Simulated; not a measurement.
Born–Oppenheimer molecular dynamics of a periodic cell of 28 atoms, AlSi8Cl3O16 (surface SiO2(110), adsorbate AlCl3). It goes on from the last frame of an earlier run, with new velocities.

The calculation used DFT PBE, scalar-relativistic, plane waves, PAW. Settings: accuracy low, PAW set soft_1, cutoff 420 eV, k mesh 2x2x1, fermi-dirac smearing 0.05 eV, no spin polarisation.

| Quantity | Value |
| --- | --- |
| ensemble | NVE (velocity Verlet) |
| time step | 1 fs |
| steps asked | 300 |
| starting velocities drawn for | 1800 K |
| atoms held | 1, 2, 4, 6, 13, 14, 16, 18 |
| seed | 119348 |

Frames 2 fs apart, positions in Å, forces in eV/Å.

Velocities at 10 fs (Å/ps):

```
Si 0.00 0.00 0.00
Si 0.00 0.00 0.00
O -4.62 -5.93 -7.78
O 0.00 0.00 0.00
O -2.17 4.89 5.62
O 0.00 0.00 0.00
Si 4.64 -3.15 -11.75
Si -9.75 2.73 -5.70
O 5.55 -6.91 -4.85
O -3.64 5.48 12.67
O 0.12 -0.23 -7.70
O -7.25 -3.28 -4.35
Si 0.00 0.00 0.00
Si 0.00 0.00 0.00
O -7.09 12.81 4.89
O 0.00 0.00 0.00
O 4.57 -8.70 2.17
O 0.00 0.00 0.00
Si -4.86 -20.61 -1.18
Si 3.46 -1.79 -4.19
O -4.29 12.38 12.70
O 0.63 -20.27 0.37
O 20.21 6.11 -4.39
O 1.16 -3.16 -3.53
Al 8.53 -4.38 5.23
Cl 4.94 -7.07 -5.61
Cl -6.84 11.31 -2.46
Cl -10.45 4.13 -4.00
```

```xyz
28
Lattice="5.8780 0.0000 0.0000 0.0000 5.3204 0.0000 0.0000 0.0000 15.7489" Properties=species:S:1:pos:R:3:forces:R:3 time_fs=10 energy_less_start_eV=0.729 T=1517
Si 0.000 0.000 1.000 -0.90 0.37 5.02
Si 2.939 1.330 1.000 0.16 -3.37 -0.62
O -0.225 0.085 2.731 -0.31 -2.26 -1.08
O 1.129 1.330 1.000 -0.79 0.42 -2.01
O 2.873 -0.079 2.262 0.33 0.86 -1.00
O 4.749 1.330 1.000 0.85 -0.22 -3.74
Si 2.748 -0.169 4.097 -2.00 0.24 0.60
Si -0.426 1.322 4.040 3.33 -0.76 1.17
O 2.349 -0.363 5.901 -1.18 0.96 0.44
O 3.755 1.308 4.314 -0.69 -0.38 -0.63
O -0.182 -0.068 4.915 -0.32 -0.91 3.30
O 1.462 1.203 3.971 2.56 0.35 -0.23
Si 0.000 2.660 1.000 -0.91 -0.32 4.71
Si 2.939 3.990 1.000 0.24 3.23 -0.70
O -0.216 2.589 2.783 -0.57 0.97 -0.03
O 1.129 3.990 1.000 -1.27 -0.46 -1.68
O 3.073 2.664 1.886 -1.36 -0.72 1.98
O 4.749 3.990 1.000 1.39 0.24 -3.16
Si 2.445 2.433 4.586 0.35 0.94 2.78
Si -0.237 3.906 3.950 -0.91 1.56 0.54
O 2.062 2.510 6.235 3.05 -1.52 -2.64
O 3.831 3.902 4.269 0.26 -1.23 -1.44
O -0.205 2.699 5.178 -0.69 -0.33 -0.30
O 1.567 3.769 3.974 0.17 1.55 -1.33
Al 0.855 3.636 6.517 -0.74 0.63 0.15
Cl 0.352 2.067 8.338 -0.63 0.83 0.43
Cl 3.432 5.075 7.202 0.26 0.10 -0.41
Cl 0.261 4.885 8.334 0.33 -0.77 -0.10
28
Lattice="5.8780 0.0000 0.0000 0.0000 5.3204 0.0000 0.0000 0.0000 15.7489" Properties=species:S:1:pos:R:3:forces:R:3 time_fs=12 energy_less_start_eV=1.159 T=1352
Si 0.000 0.000 1.000 -0.92 0.33 4.89
Si 2.939 1.330 1.000 0.14 -3.52 -0.80
O -0.235 0.070 2.714 -0.30 -1.78 -0.70
O 1.129 1.330 1.000 -0.84 0.46 -1.97
O 2.869 -0.069 2.272 0.45 0.62 -1.21
O 4.749 1.330 1.000 0.95 -0.19 -3.76
Si 2.756 -0.175 4.074 -1.92 -0.69 1.10
Si -0.443 1.327 4.030 3.65 -0.86 1.50
O 2.359 -0.376 5.891 -1.28 1.12 0.24
O 3.746 1.318 4.339 -0.40 -0.96 -0.85
O -0.182 -0.069 4.904 -0.57 -0.58 3.05
O 1.450 1.197 3.962 2.60 0.17 -0.34
Si 0.000 2.660 1.000 -0.96 -0.28 4.76
Si 2.939 3.990 1.000 0.31 2.77 -0.39
O -0.231 2.615 2.793 -0.47 0.10 -0.67
O 1.129 3.990 1.000 -1.21 -0.50 -1.67
O 3.080 2.646 1.893 -1.45 0.20 1.80
O 4.749 3.990 1.000 1.29 0.17 -3.27
Si 2.436 2.393 4.586 -0.09 2.41 3.25
Si -0.231 3.903 3.942 -0.88 1.84 1.00
O 2.057 2.533 6.257 4.00 -2.62 -3.24
O 3.833 3.861 4.268 0.06 -0.37 -1.55
O -0.165 2.711 5.168 -1.12 -0.73 -0.19
O 1.570 3.764 3.966 0.45 1.46 -1.33
Al 0.872 3.627 6.528 -1.53 1.32 0.24
Cl 0.362 2.054 8.326 -0.74 0.91 0.54
Cl 3.418 5.098 7.197 0.36 0.10 -0.30
Cl 0.240 4.893 8.326 0.44 -0.89 -0.12
28
Lattice="5.8780 0.0000 0.0000 0.0000 5.3204 0.0000 0.0000 0.0000 15.7489" Properties=species:S:1:pos:R:3:forces:R:3 time_fs=14 energy_less_start_eV=1.592 T=1185
Si 0.000 0.000 1.000 -0.93 0.28 4.66
Si 2.939 1.330 1.000 0.12 -3.57 -0.97
O -0.245 0.052 2.695 -0.26 -1.25 -0.08
O 1.129 1.330 1.000 -0.90 0.48 -1.92
O 2.866 -0.056 2.279 0.55 0.38 -1.42
O 4.749 1.330 1.000 1.04 -0.16 -3.76
Si 2.761 -0.182 4.053 -1.78 -1.47 1.49
Si -0.455 1.330 4.021 3.80 -0.94 1.73
O 2.365 -0.386 5.883 -1.34 1.21 0.13
O 3.737 1.326 4.361 0.08 -1.57 -1.04
O -0.183 -0.072 4.900 -0.76 -0.21 2.71
O 1.445 1.191 3.952 2.38 -0.06 -0.45
Si 0.000 2.660 1.000 -1.01 -0.22 4.78
Si 2.939 3.990 1.000 0.38 2.28 -0.13
O -0.247 2.642 2.801 -0.34 -0.84 -1.23
O 1.129 3.990 1.000 -1.15 -0.53 -1.66
O 3.084 2.629 1.904 -1.51 1.02 1.59
O 4.749 3.990 1.000 1.18 0.09 -3.39
Si 2.426 2.356 4.590 -0.38 3.77 3.44
Si -0.226 3.903 3.935 -0.86 2.07 1.37
O 2.062 2.549 6.271 4.59 -3.39 -3.53
O 3.834 3.818 4.264 -0.13 0.50 -1.57
O -0.128 2.721 5.159 -1.44 -1.06 -0.01
O 1.574 3.763 3.954 0.65 1.34 -1.25
Al 0.886 3.621 6.539 -2.11 1.79 0.24
Cl 0.370 2.041 8.316 -0.83 0.98 0.63
Cl 3.405 5.121 7.191 0.42 0.10 -0.21
Cl 0.220 4.900 8.318 0.54 -1.00 -0.13
28
Lattice="5.8780 0.0000 0.0000 0.0000 5.3204 0.0000 0.0000 0.0000 15.7489" Properties=species:S:1:pos:R:3:forces:R:3 time_fs=16 energy_less_start_eV=1.919 T=1059
Si 0.000 0.000 1.000 -0.92 0.23 4.41
Si 2.939 1.330 1.000 0.12 -3.51 -1.04
O -0.256 0.030 2.677 -0.20 -0.71 0.65
O 1.129 1.330 1.000 -0.97 0.48 -1.88
O 2.864 -0.043 2.283 0.64 0.14 -1.63
O 4.749 1.330 1.000 1.11 -0.12 -3.76
Si 2.764 -0.191 4.033 -1.59 -2.01 1.82
Si -0.462 1.333 4.015 3.78 -0.97 1.89
O 2.369 -0.393 5.875 -1.39 1.24 0.06
O 3.729 1.331 4.381 0.63 -2.11 -1.21
O -0.187 -0.075 4.902 -0.87 0.13 2.33
O 1.446 1.185 3.941 1.95 -0.31 -0.57
Si 0.000 2.660 1.000 -1.06 -0.16 4.81
Si 2.939 3.990 1.000 0.44 1.83 0.09
O -0.264 2.667 2.806 -0.16 -1.74 -1.69
O 1.129 3.990 1.000 -1.10 -0.56 -1.68
O 3.085 2.614 1.919 -1.53 1.66 1.31
O 4.749 3.990 1.000 1.07 -0.01 -3.54
Si 2.416 2.324 4.598 -0.47 4.84 3.45
Si -0.222 3.906 3.930 -0.84 2.20 1.63
O 2.078 2.557 6.277 4.60 -3.63 -3.53
O 3.836 3.776 4.255 -0.25 1.31 -1.51
O -0.095 2.728 5.149 -1.64 -1.31 0.19
O 1.579 3.766 3.939 0.69 1.20 -1.14
Al 0.897 3.617 6.550 -2.23 1.85 0.13
Cl 0.378 2.029 8.306 -0.89 1.05 0.67
Cl 3.392 5.144 7.186 0.45 0.09 -0.14
Cl 0.200 4.906 8.310 0.63 -1.09 -0.12
28
Lattice="5.8780 0.0000 0.0000 0.0000 5.3204 0.0000 0.0000 0.0000 15.7489" Properties=species:S:1:pos:R:3:forces:R:3 time_fs=18 energy_less_start_eV=2.063 T=1003
Si 0.000 0.000 1.000 -0.90 0.17 4.17
Si 2.939 1.330 1.000 0.13 -3.32 -0.99
O -0.267 0.006 2.660 -0.10 -0.19 1.39
O 1.129 1.330 1.000 -1.05 0.47 -1.86
O 2.864 -0.030 2.282 0.71 -0.10 -1.81
O 4.749 1.330 1.000 1.17 -0.10 -3.76
Si 2.765 -0.203 4.016 -1.36 -2.26 2.07
Si -0.464 1.334 4.012 3.60 -0.94 1.98
O 2.369 -0.397 5.866 -1.42 1.20 0.06
O 3.721 1.330 4.398 1.11 -2.51 -1.37
O -0.192 -0.079 4.910 -0.90 0.40 1.95
O 1.451 1.178 3.929 1.42 -0.49 -0.65
Si 0.000 2.660 1.000 -1.10 -0.11 4.89
Si 2.939 3.990 1.000 0.49 1.44 0.29
O -0.281 2.687 2.807 0.06 -2.46 -1.94
O 1.129 3.990 1.000 -1.07 -0.57 -1.71
O 3.082 2.602 1.937 -1.52 2.04 0.92
O 4.749 3.990 1.000 0.95 -0.11 -3.72
Si 2.405 2.299 4.612 -0.32 5.47 3.21
Si -0.219 3.912 3.928 -0.83 2.14 1.72
O 2.105 2.557 6.274 3.96 -3.29 -3.19
O 3.837 3.738 4.243 -0.30 2.02 -1.39
O -0.066 2.732 5.140 -1.72 -1.43 0.38
O 1.586 3.771 3.921 0.57 1.03 -1.00
Al 0.905 3.616 6.561 -1.82 1.46 -0.10
Cl 0.385 2.019 8.297 -0.91 1.12 0.68
Cl 3.380 5.167 7.180 0.45 0.07 -0.09
Cl 0.181 4.910 8.301 0.71 -1.17 -0.10
28
Lattice="5.8780 0.0000 0.0000 0.0000 5.3204 0.0000 0.0000 0.0000 15.7489" Properties=species:S:1:pos:R:3:forces:R:3 time_fs=20 energy_less_start_eV=2.022 T=1018
Si 0.000 0.000 1.000 -0.89 0.12 3.99
Si 2.939 1.330 1.000 0.17 -3.00 -0.82
O -0.279 -0.018 2.646 0.01 0.29 2.05
O 1.129 1.330 1.000 -1.13 0.43 -1.86
O 2.866 -0.016 2.278 0.76 -0.34 -1.93
O 4.749 1.330 1.000 1.20 -0.08 -3.76
Si 2.764 -0.218 4.002 -1.07 -2.19 2.21
Si -0.461 1.334 4.011 3.30 -0.88 1.98
O 2.365 -0.398 5.858 -1.45 1.10 0.10
O 3.717 1.323 4.412 1.39 -2.68 -1.48
O -0.200 -0.081 4.923 -0.82 0.56 1.61
O 1.460 1.170 3.915 0.90 -0.55 -0.65
Si 0.000 2.660 1.000 -1.14 -0.05 4.99
Si 2.939 3.990 1.000 0.52 1.12 0.47
O -0.298 2.702 2.803 0.32 -2.90 -1.92
O 1.129 3.990 1.000 -1.04 -0.56 -1.77
O 3.075 2.596 1.957 -1.48 2.16 0.42
O 4.749 3.990 1.000 0.84 -0.21 -3.92
Si 2.394 2.281 4.630 0.06 5.54 2.58
Si -0.217 3.921 3.928 -0.84 1.87 1.59
O 2.142 2.548 6.264 2.87 -2.52 -2.48
O 3.837 3.705 4.227 -0.28 2.59 -1.22
O -0.041 2.733 5.132 -1.69 -1.43 0.54
O 1.594 3.778 3.901 0.27 0.81 -0.81
Al 0.911 3.617 6.573 -1.05 0.82 -0.41
Cl 0.391 2.009 8.289 -0.91 1.20 0.64
Cl 3.368 5.190 7.174 0.42 0.02 -0.06
Cl 0.163 4.914 8.293 0.78 -1.22 -0.07
28
Lattice="5.8780 0.0000 0.0000 0.0000 5.3204 0.0000 0.0000 0.0000 15.7489" Properties=species:S:1:pos:R:3:forces:R:3 time_fs=22 energy_less_start_eV=1.870 T=1076
Si 0.000 0.000 1.000 -0.88 0.07 3.89
Si 2.939 1.330 1.000 0.21 -2.57 -0.56
O -0.291 -0.041 2.637 0.13 0.70 2.55
O 1.129 1.330 1.000 -1.22 0.38 -1.87
O 2.870 -0.004 2.268 0.77 -0.57 -1.92
O 4.749 1.330 1.000 1.21 -0.08 -3.75
Si 2.761 -0.236 3.991 -0.69 -1.81 2.18
Si -0.453 1.332 4.013 2.92 -0.81 1.86
O 2.358 -0.397 5.851 -1.48 0.94 0.21
O 3.716 1.310 4.422 1.43 -2.60 -1.55
O -0.209 -0.082 4.939 -0.65 0.59 1.33
O 1.470 1.161 3.899 0.45 -0.44 -0.52
Si 0.000 2.660 1.000 -1.17 -0.02 5.09
Si 2.939 3.990 1.000 0.54 0.87 0.60
O -0.314 2.710 2.795 0.61 -3.04 -1.59
O 1.129 3.990 1.000 -1.03 -0.54 -1.84
O 3.064 2.595 1.978 -1.40 2.06 -0.14
O 4.749 3.990 1.000 0.75 -0.29 -4.11
Si 2.383 2.271 4.651 0.63 5.02 1.35
Si -0.217 3.932 3.930 -0.87 1.38 1.24
O 2.185 2.534 6.248 1.60 -1.53 -1.30
O 3.836 3.677 4.209 -0.20 3.00 -0.98
O -0.019 2.731 5.125 -1.57 -1.31 0.65
O 1.603 3.788 3.879 -0.18 0.50 -0.57
Al 0.915 3.619 6.583 -0.22 0.15 -0.74
Cl 0.396 2.002 8.282 -0.88 1.27 0.59
Cl 3.357 5.213 7.168 0.37 -0.06 -0.05
Cl 0.146 4.916 8.284 0.83 -1.26 -0.03
28
Lattice="5.8780 0.0000 0.0000 0.0000 5.3204 0.0000 0.0000 0.0000 15.7489" Properties=species:S:1:pos:R:3:forces:R:3 time_fs=24 energy_less_start_eV=1.725 T=1132
Si 0.000 0.000 1.000 -0.88 0.03 3.87
Si 2.939 1.330 1.000 0.25 -2.08 -0.28
O -0.302 -0.062 2.635 0.26 1.05 2.84
O 1.129 1.330 1.000 -1.30 0.30 -1.88
O 2.875 0.007 2.255 0.75 -0.80 -1.77
O 4.749 1.330 1.000 1.19 -0.10 -3.74
Si 2.757 -0.257 3.983 -0.22 -1.15 1.96
Si -0.441 1.330 4.017 2.49 -0.75 1.61
O 2.348 -0.393 5.843 -1.48 0.74 0.39
O 3.718 1.290 4.429 1.25 -2.31 -1.55
O -0.221 -0.081 4.959 -0.40 0.49 1.13
O 1.482 1.151 3.883 0.12 -0.18 -0.24
Si 0.000 2.660 1.000 -1.18 0.00 5.16
Si 2.939 3.990 1.000 0.54 0.67 0.67
O -0.329 2.710 2.783 0.91 -2.91 -1.00
O 1.129 3.990 1.000 -1.04 -0.50 -1.89
O 3.050 2.599 1.999 -1.30 1.78 -0.73
O 4.749 3.990 1.000 0.69 -0.34 -4.27
Si 2.373 2.267 4.675 1.29 4.01 -0.63
Si -0.218 3.945 3.934 -0.93 0.77 0.73
O 2.232 2.516 6.228 0.42 -0.50 0.40
O 3.835 3.657 4.188 -0.09 3.23 -0.68
O -0.002 2.725 5.120 -1.39 -1.08 0.72
O 1.611 3.799 3.856 -0.73 0.10 -0.26
Al 0.919 3.622 6.593 0.45 -0.37 -1.01
Cl 0.400 1.995 8.275 -0.84 1.35 0.51
Cl 3.346 5.236 7.162 0.30 -0.15 -0.06
Cl 0.129 4.916 8.275 0.87 -1.31 0.01
```

Of the whole run (300 fs, mean temperature of the second half 1337 K): The conserved energy stayed within 0.17 meV per atom of its start (net change 0.0097 meV per atom), so the integration is sound. A run of 0.3 ps of so small a system gives no equilibrium averages. Limits of this set-up: coarse k mesh, thin slab, slab without dipole correction, no dispersion correction for a molecule that may bind weakly, a typed lattice constant that wasn't relaxed here, low accuracy level.

Run time: 25 min on 2 threads of Arm Neoverse V1 (shared host), peak memory 1 GiB.
